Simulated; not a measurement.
Predict the output of the script below (the DFT code, driven from Python).

Script `freq.py`:
```python
# -*- coding: utf-8 -*-
'''Harmonic frequencies of CH6AlAsO at its relaxed geometry.'''

import itertools

import dft as az
from ase.data import atomic_numbers, covalent_radii
import numpy as np


def main():
    system = (
        az.Crystal.molecule()
        .atom('O', [-2.0421, 0.7447, -0.5641])
        .atom('Al', [-0.3221, 1.1744, -0.3058])
        .atom('C', [1.0286, -0.2453, -0.562])
        .atom('As', [0.8175, -1.7638, 0.658])
        .atom('H', [-2.4116, 0.476, 0.2909])
        .atom('H', [0.1198, 2.661, 0.1431])
        .atom('H', [2.0893, 0.1843, -0.3338])
        .atom('H', [1.0695, -0.5851, -1.6052])
        .atom('H', [-0.7744, -1.8399, 0.3507])
        .atom('H', [0.5084, -0.8573, 1.9312])
    )

    base = (
        system.calculation()
        .basis(gaussian='def2-SVP')
        .functional('PBE')
    )
    symbols = [site.symbol for site in system.cartesian_sites]
    start = np.array([site.position_ang for site in system.cartesian_sites], dtype=float)
    def progress(event):
        if event['event'] == 'relax_step':
            row = event['data']
            print(f'step {row["step"]:3d}  E = {row["lagrangian_ev"]:.6f} eV  max force {row["allowed_force_max_ev_ang"]:.4f} eV/A')


    r = base.relax(force_tolerance=0.003).session().plan().execute(on_event=progress).report
    end = np.array(r['positions_ang'])

    # pairs closer than 1.2 times the sum of covalent radii, before or after
    radius = [covalent_radii[atomic_numbers[s]] for s in symbols]
    span = lambda where, i, j: np.linalg.norm(where[i] - where[j])
    bonded = [(i, j) for i, j in itertools.combinations(range(len(symbols)), 2) if min(span(start, i, j), span(end, i, j)) < 1.2 * (radius[i] + radius[j])]
    print('pair        before    after (A)')
    for i, j in bonded:
        print(f'{symbols[i]}{i}-{symbols[j]}{j}'.ljust(10), f'{span(start, i, j):8.4f} {span(end, i, j):8.4f}')

    # frequencies need a stationary point, so they are taken at the relaxed geometry
    minimum = az.Crystal.molecule()
    for symbol, place in zip(symbols, end):
        minimum = minimum.atom(symbol, place.tolist())
    vibrating = minimum.calculation().basis(gaussian='def2-SVP').functional('PBE').phonons(temperatures=(200, 600, 100))
    vib = vibrating.run().report['vibrations']
    sums = vib['harmonic_sums']
    modes = [m['omega_inv_cm'] for m in sums['modes_at_gamma'] if m['rigid_motion'] == 'no']
    print('frequencies (1/cm):', ' '.join(f'{w:.0f}' for w in modes))
    print('imaginary modes:', sum(w < 0 for w in modes), ' zero-point energy:', round(sums['zero_point_energy_ev'], 4), 'eV')
    print('T (K)   F_vib (eV)   S_vib (meV/K)   C_vib (meV/K)')
    for row in zip(sums['temperatures_k'], sums['vibrational_free_energy_ev'], vib['entropy_ev_per_k'], vib['heat_capacity_ev_per_k']):
        print(f'{row[0]:6.1f} {row[1]:11.4f} {1000 * row[2]:13.4f} {1000 * row[3]:15.4f}')


if __name__ == '__main__':
    main()
```

```console
$ python freq.py
step   1  E = -70592.020144 eV  max force 1.6236 eV/A
step   2  E = -70592.176208 eV  max force 0.7450 eV/A
step   3  E = -70592.253348 eV  max force 0.7353 eV/A
step   4  E = -70592.278200 eV  max force 1.7286 eV/A
step   5  E = -70592.373224 eV  max force 0.9237 eV/A
step   6  E = -70592.428082 eV  max force 0.3686 eV/A
step   7  E = -70592.477540 eV  max force 0.2524 eV/A
step   8  E = -70592.493266 eV  max force 0.1806 eV/A
step   9  E = -70592.503580 eV  max force 0.0681 eV/A
step  10  E = -70592.504614 eV  max force 0.0838 eV/A
step  11  E = -70592.505941 eV  max force 0.0333 eV/A
step  12  E = -70592.506163 eV  max force 0.0155 eV/A
step  13  E = -70592.506180 eV  max force 0.0057 eV/A
step  14  E = -70592.506188 eV  max force 0.0025 eV/A
pair        before    after (A)
O0-Al1       1.7916   1.7273
O0-H4        0.9694   0.9701
Al1-C2       1.9763   1.9464
Al1-H5       1.6145   1.6005
C2-As3       1.9593   2.0158
C2-H6        1.1669   1.1083
C2-H7        1.0979   1.1079
As3-H8       1.6231   1.5455
As3-H9       1.5932   1.5571
frequencies (1/cm): 59 97 142 204 363 456 504 528 582 628 674 736 767 845 956 969 994 1325 1873 2037 2109 3017 3092 3809
imaginary modes: 0  zero-point energy: 1.6593 eV
T (K)   F_vib (eV)   S_vib (meV/K)   C_vib (meV/K)
 200.0      1.6132        0.5118          0.5698
 300.0      1.5478        0.7968          0.8443
 400.0      1.4543        1.0697          1.0524
 500.0      1.3345        1.3219          1.2065
 600.0      1.1906        1.5528          1.3252
```

Notes:
- Total energies depend on the basis set; only differences at equal settings carry meaning.
- The frequencies are harmonic and unscaled, in a modest basis. The result belongs to the one conformer reached from this start, and soft torsions count as harmonic oscillators.
- Timing: 2.2 min on 1 thread of AMD EPYC 9R14 (Zen 4), with other jobs on the host, peak memory 0.23 GiB.

(A comment or docstring line of the script was reworded after the run, the code is as it ran; lines on the test bed's own set-up are left out of the output.)
